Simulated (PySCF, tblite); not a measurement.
# C₂H₆MgO₂: changes of charge

Aim: compute the changes of charge of C₂H₆MgO₂ (`C[O][Mg][O]C`).

Computed with tblite 0.8.0 and PySCF 2.14.0 and routines of our own; the level stands in each step. Atoms count from 0.

## Step 1: The starting structure

11 atoms, charge 0, multiplicity 1; geometry from: start built from the parent or by distance geometry.

## Step 2: Optimising the geometry with GFN2-xTB

What the job is given:

```
{"job": {"kind": "relax", "xc": "GFN2-xTB", "basis": "xTB"}, "charge": 0, "multiplicity": 1}
Mg     0.280500     0.010600    -0.005000
O     -0.304300    -0.876700     1.373300
C      0.109400    -1.511300     2.596400
H     -0.796200    -1.975300     3.012700
H      0.477700    -0.785400     3.341100
H      0.848000    -2.281600     2.429600
O     -0.401600     0.806300    -1.430000
C     -0.089700     1.514200    -2.587100
H     -1.038200     1.823200    -3.055300
H      0.427200     0.879700    -3.320800
H      0.498100     2.401500    -2.406800
```

Started as:

```console
> OMP_NUM_THREADS=1 python redox_run.py task.json out
```

The driver reads the jobs from task.json and runs them one after another.

Output:

```text
step      E/eV     max force
  0    -435.57582    1.394
  1    -435.61647    0.305
  2    -435.61966    0.173
  3    -435.62128    0.157
  4    -435.62371    0.202
  5    -435.62526    0.159
  6    -435.62725    0.136
  7    -435.62951    0.160
  8    -435.63339    0.202
  9    -435.63954    0.251
 10    -435.64856    0.292
 11    -435.65804    0.317
 12    -435.66503    0.277
 13    -435.67134    0.213
 14    -435.67466    0.197
 15    -435.67730    0.111
 16    -435.67821    0.093
 17    -435.67860    0.064
 18    -435.67886    0.047
 19    -435.67909    0.045
 20    -435.67939    0.073
 21    -435.67994    0.102
 22    -435.68100    0.124
 23    -435.68275    0.133
 24    -435.68485    0.152
 25    -435.68681    0.162
 26    -435.68877    0.149
 27    -435.69083    0.149
 28    -435.69339    0.133
 29    -435.69564    0.117
 30    -435.69697    0.066
 31    -435.69767    0.062
 32    -435.69813    0.044
 33    -435.69837    0.032
 34    -435.69844    0.021
 35    -435.69847    0.016
 36    -435.69849    0.011
 37    -435.69851    0.013
 38    -435.69852    0.005
```

Along the way: (not every step is listed)

| step | energy from step 0 (eV) | largest force (eV/Å) |
| --- | --- | --- |
| 0 | 0.0000 | 1.3945 |
| 1 | -0.0406 | 0.3049 |
| 2 | -0.0438 | 0.1727 |
| 3 | -0.0455 | 0.1568 |
| 4 | -0.0479 | 0.2025 |
| 5 | -0.0494 | 0.1593 |
| 6 | -0.0514 | 0.1362 |
| 7 | -0.0537 | 0.1599 |
| 8 | -0.0576 | 0.2021 |
| 10 | -0.0727 | 0.2924 |
| 12 | -0.0892 | 0.2770 |
| 14 | -0.0988 | 0.1975 |
| 16 | -0.1024 | 0.0933 |
| 18 | -0.1030 | 0.0472 |
| 20 | -0.1036 | 0.0729 |
| 22 | -0.1052 | 0.1240 |
| 24 | -0.1090 | 0.1518 |
| 26 | -0.1129 | 0.1489 |
| 28 | -0.1176 | 0.1328 |
| 30 | -0.1212 | 0.0659 |
| 32 | -0.1223 | 0.0436 |
| 33 | -0.1225 | 0.0316 |
| 34 | -0.1226 | 0.0212 |
| 35 | -0.1226 | 0.0156 |
| 36 | -0.1227 | 0.0107 |
| 37 | -0.1227 | 0.0129 |
| 38 | -0.1227 | 0.0055 |

Distances of close pairs at the start and the end, largest changes first:

```csv
bond,before (Å),after (Å),change (Å)
O1–C2,1.439,1.389,-0.049
Mg0–O1,1.740,1.767,+0.026
C7–H10,1.079,1.098,+0.019
C2–H5,1.080,1.098,+0.018
C2–H4,1.103,1.098,-0.005
C7–H8,1.102,1.098,-0.004
O6–C7,1.392,1.389,-0.003
Mg0–O6,1.769,1.766,-0.002
```

The final coordinates are the input of the step that follows.

## Step 3: Harmonic vibrations with GFN2-xTB

What the job is given:

```
{"job": {"kind": "ir", "xc": "GFN2-xTB", "basis": "xTB"}, "charge": 0, "multiplicity": 1}
Mg     0.785959     0.045163    -0.007681
O     -0.176646    -0.819390     1.195096
C      0.032674    -1.422454     2.428961
H     -0.932211    -1.830049     2.758235
H      0.378504    -0.708433     3.188073
H      0.751923    -2.250271     2.370761
O     -0.279704     0.769732    -1.215922
C     -0.146111     1.418452    -2.437061
H     -1.158374     1.651594    -2.792651
H      0.344375     0.790132    -3.192198
H      0.410470     2.360855    -2.347549
```

Output:

```text
mode    cm-1     km/mol
  1     -38.6      0.61
  2      23.4      4.71
  3      76.3      0.08
  4     105.9      0.57
  5     113.7     49.15
  6     148.9     36.35
  7     183.5     23.69
  8     432.2     15.10
  9     526.7     19.44
 10    1079.4     42.88
 11    1093.6     27.78
 12    1128.0    232.98
 13    1129.4      0.43
 14    1130.8      2.24
 15    1147.2      0.95
 16    1409.4     28.91
 17    1411.8      0.17
 18    1470.8      0.82
 19    1471.1      4.36
 20    1481.2      2.26
 21    1481.9      2.31
 22    2856.4     71.50
 23    2856.8     57.31
 24    2868.2     34.86
 25    2868.9     79.29
 26    2893.8     85.70
 27    2894.4     25.97
ZPE 205.294  H(298)-E 230.585  G(298)-E 118.421 kJ/mol  S 376.20 J/(mol K)
```

The strongest bands and the atoms that carry them (share of the mass-weighted mode):

```csv
cm⁻¹,km/mol,atoms
114,49.1,"H3 16 %, O1 15 %, H8 12 %, O6 12 %"
149,36.4,"O1 30 %, O6 30 %"
1079,42.9,"O1 22 %, O6 21 %, C2 21 %, C7 21 %"
1128,233.0,"H8 18 %, H3 18 %, C7 12 %, C2 12 %"
2856,71.5,"H5 51 %, H4 40 %"
2857,57.3,"H10 49 %, H9 42 %"
2869,79.3,"H9 25 %, H10 22 %, H8 16 %, H4 13 %"
2894,85.7,"H3 63 %, H4 12 %, H5 11 %"
```

## Step 4: Relaxing the molecule at BP86-D3(BJ)/def2-SVP

The job, as its differences from that of step 3:

```diff
@@ -1,2 +1,2 @@
-{"job": {"kind": "ir", "xc": "GFN2-xTB", "basis": "xTB"}, "charge": 0, "multiplicity": 1}
+{"job": {"xc": "BP86", "basis": "def2-SVP", "d3": "d3bj", "grid": 1, "kind": "geom"}, "charge": 0, "multiplicity": 1}
 Mg     0.785959     0.045163    -0.007681
```

Output:

```text
step   0  E = -430.14275585  max force = 0.018129
step   1  E = -430.15467429  max force = 0.013593
step   2  E = -430.16518846  max force = 0.016855
step   3  E = -430.17828135  max force = 0.007740
step   4  E = -430.18067116  max force = 0.002665
step   5  E = -430.18097470  max force = 0.001403
step   6  E = -430.18123381  max force = 0.002075
step   7  E = -430.18135649  max force = 0.001103
step   8  E = -430.18145694  max force = 0.001160
step   9  E = -430.18147452  max force = 0.001622
step  10  E = -430.18148915  max force = 0.001331
step  11  E = -430.18153128  max force = 0.000719
step  12  E = -430.18155234  max force = 0.000794
step  13  E = -430.18156410  max force = 0.000584
step  14  E = -430.18157414  max force = 0.000215
optimisation converged
```

Wall time 47 s (1 thread of Arm Neoverse V2, shared host); peak memory 0.39 GiB.

Step by step:

```
step  energy from step 0 (eV)  largest force component (eV/Å)
   0                   0.0000                          0.9322
   1                  -0.3243                          0.6990
   2                  -0.6104                          0.8667
   3                  -0.9667                          0.3980
   4                  -1.0317                          0.1370
   5                  -1.0400                          0.0721
   6                  -1.0470                          0.1067
   7                  -1.0504                          0.0567
   8                  -1.0531                          0.0596
   9                  -1.0536                          0.0834
  10                  -1.0540                          0.0684
  11                  -1.0551                          0.0370
  12                  -1.0557                          0.0408
  13                  -1.0560                          0.0300
  14                  -1.0563                          0.0111
```

Close pairs (by a distance rule), those that changed most:

```
  bond  before (Å)  after (Å)  change (Å)
 C7–H8       1.098      1.119      +0.021
 C7–H9       1.098      1.119      +0.021
 C2–H3       1.098      1.119      +0.021
 C2–H4       1.098      1.119      +0.021
 C2–H5       1.098      1.119      +0.021
C7–H10       1.098      1.119      +0.020
Mg0–O6       1.766      1.780      +0.014
Mg0–O1       1.767      1.780      +0.013
```

The end geometry stands in the next job.

```
                         at the end point                 value
  point group (found at 0.08 Å tolerance)                    D3
rotational constants (GHz, main isotopes)  77.666, 1.195, 1.195
                        dipole moment (D)                  0.04
```

## Step 5: Single point (C2H6MgO2): r2SCAN-D3(BJ)/ma-def2-SVP

Geometry: BP86-D3(BJ)/def2-SVP.

What the job is given:

```
{"job": {"kind": "sp", "xc": "r2SCAN", "basis": "ma-def2-SVP", "d3": "d3bj", "grid": 3}, "charge": 0, "multiplicity": 1}
Mg    -0.011967     0.010402    -0.004819
O     -0.008365    -0.946826     1.495895
C      0.016053    -1.663601     2.681700
H     -0.968554    -2.146553     2.902355
H      0.260455    -1.017338     3.561517
H      0.777773    -2.482676     2.663367
O     -0.005048     0.956060    -1.512985
C     -0.026803     1.663524    -2.704238
H     -1.068850     1.891629    -3.041514
H      0.463822     1.101559    -3.537910
H      0.504852     2.644134    -2.621107
```

Output:

```text
coarse grid: 41784 points
cycle   1  E = -429.7422587521  dE =  2.865e-01  |g| = 1.151e+00  |ddm| = 3.786e+00
cycle   2  E = -428.1380079756  dE =  1.604e+00  |g| = 2.869e+00  |ddm| = 3.043e+00
cycle   3  E = -430.0127498438  dE = -1.875e+00  |g| = 1.233e-01  |ddm| = 2.377e+00
cycle   4  E = -430.0166452453  dE = -3.895e-03  |g| = 3.063e-02  |ddm| = 2.036e-01
cycle   5  E = -430.0168091302  dE = -1.639e-04  |g| = 1.300e-02  |ddm| = 5.644e-02
cycle   6  E = -430.0168493140  dE = -4.018e-05  |g| = 4.123e-03  |ddm| = 1.643e-02
cycle   7  E = -430.0168523731  dE = -3.059e-06  |g| = 6.364e-04  |ddm| = 4.659e-03
final grid: 133832 points
cycle   8  E = -430.0169786893  dE =  1.473e-06  |g| = 3.662e-03  |ddm| = 8.320e-03
cycle   9  E = -430.0169696467  dE =  9.043e-06  |g| = 7.702e-03  |ddm| = 7.837e-03
cycle  10  E = -430.0169813226  dE = -1.168e-05  |g| = 2.148e-04  |ddm| = 5.370e-03
cycle  11  E = -430.0169813337  dE = -1.107e-08  |g| = 3.376e-05  |ddm| = 2.559e-04
cycle  12  E = -430.0169813339  dE = -2.107e-10  |g| = 1.965e-05  |ddm| = 4.394e-05
converged SCF energy = -430.0169813339
```

It took 10 s on 1 thread of Arm Neoverse V2, shared host; peak memory 0.46 GiB.

## Step 6: Single point (C₂H₆MgO₂+ (doublet)): r2SCAN-D3(BJ)/ma-def2-SVP

Geometry: BP86-D3(BJ)/def2-SVP, that of another charge or spin state.

The job, as its differences from that of step 5:

```diff
@@ -1,2 +1,2 @@
-{"job": {"kind": "sp", "xc": "r2SCAN", "basis": "ma-def2-SVP", "d3": "d3bj", "grid": 3}, "charge": 0, "multiplicity": 1}
+{"job": {"kind": "sp", "xc": "r2SCAN", "basis": "ma-def2-SVP", "d3": "d3bj", "grid": 3}, "charge": 1, "multiplicity": 2}
 Mg    -0.011967     0.010402    -0.004819
```

Output:

```text
final grid: 133832 points
cycle   1  E = -429.5103142937  dE =  1.566e-01  |g| = 5.318e-01  |ddm| = 9.153e-01
cycle   2  E = -425.4409145403  dE =  4.069e+00  |g| = 2.303e+00  |ddm| = 3.393e+00
cycle   3  E = -429.5194717178  dE = -4.079e+00  |g| = 5.534e-01  |ddm| = 3.114e+00
cycle   4  E = -429.5920250771  dE = -7.255e-02  |g| = 4.013e-01  |ddm| = 3.986e-01
cycle   5  E = -429.6226667092  dE = -3.064e-02  |g| = 2.875e-01  |ddm| = 9.285e-01
cycle   6  E = -429.5932352947  dE =  2.943e-02  |g| = 3.688e-01  |ddm| = 9.322e-01
cycle   7  E = -429.6052034498  dE = -1.197e-02  |g| = 3.369e-01  |ddm| = 4.588e-02
cycle   8  E = -429.6258858180  dE = -2.068e-02  |g| = 2.763e-01  |ddm| = 9.241e-01
cycle   9  E = -429.6317590552  dE = -5.873e-03  |g| = 2.631e-01  |ddm| = 4.635e-02
cycle  10  E = -429.6120120700  dE =  1.975e-02  |g| = 3.158e-01  |ddm| = 9.870e-02
cycle  11  E = -429.6171293572  dE = -5.117e-03  |g| = 3.027e-01  |ddm| = 2.278e-02
...
cycle  36  E = -429.7031759497  dE = -6.388e-04  |g| = 2.711e-02  |ddm| = 1.216e-01
cycle  37  E = -429.7036982976  dE = -5.223e-04  |g| = 9.144e-03  |ddm| = 5.711e-02
cycle  38  E = -429.7036912685  dE =  7.029e-06  |g| = 1.004e-02  |ddm| = 3.094e-02
cycle  39  E = -429.7037746276  dE = -8.336e-05  |g| = 1.453e-03  |ddm| = 2.475e-02
cycle  40  E = -429.7037555819  dE =  1.905e-05  |g| = 5.149e-03  |ddm| = 7.817e-03
cycle  41  E = -429.7037759564  dE = -2.037e-05  |g| = 9.536e-04  |ddm| = 9.560e-03
cycle  42  E = -429.7037732038  dE =  2.753e-06  |g| = 2.096e-03  |ddm| = 4.628e-03
cycle  43  E = -429.7037765176  dE = -3.314e-06  |g| = 4.979e-04  |ddm| = 2.399e-03
cycle  44  E = -429.7037767239  dE = -2.063e-07  |g| = 4.594e-05  |ddm| = 8.077e-04
cycle  45  E = -429.7037767275  dE = -3.577e-09  |g| = 4.597e-05  |ddm| = 1.823e-04
converged SCF energy = -429.7037767275
```

Wall time 2.9 min (1 thread of Arm Neoverse V2, shared host); peak memory 0.47 GiB.

[end of part 1 of 3]
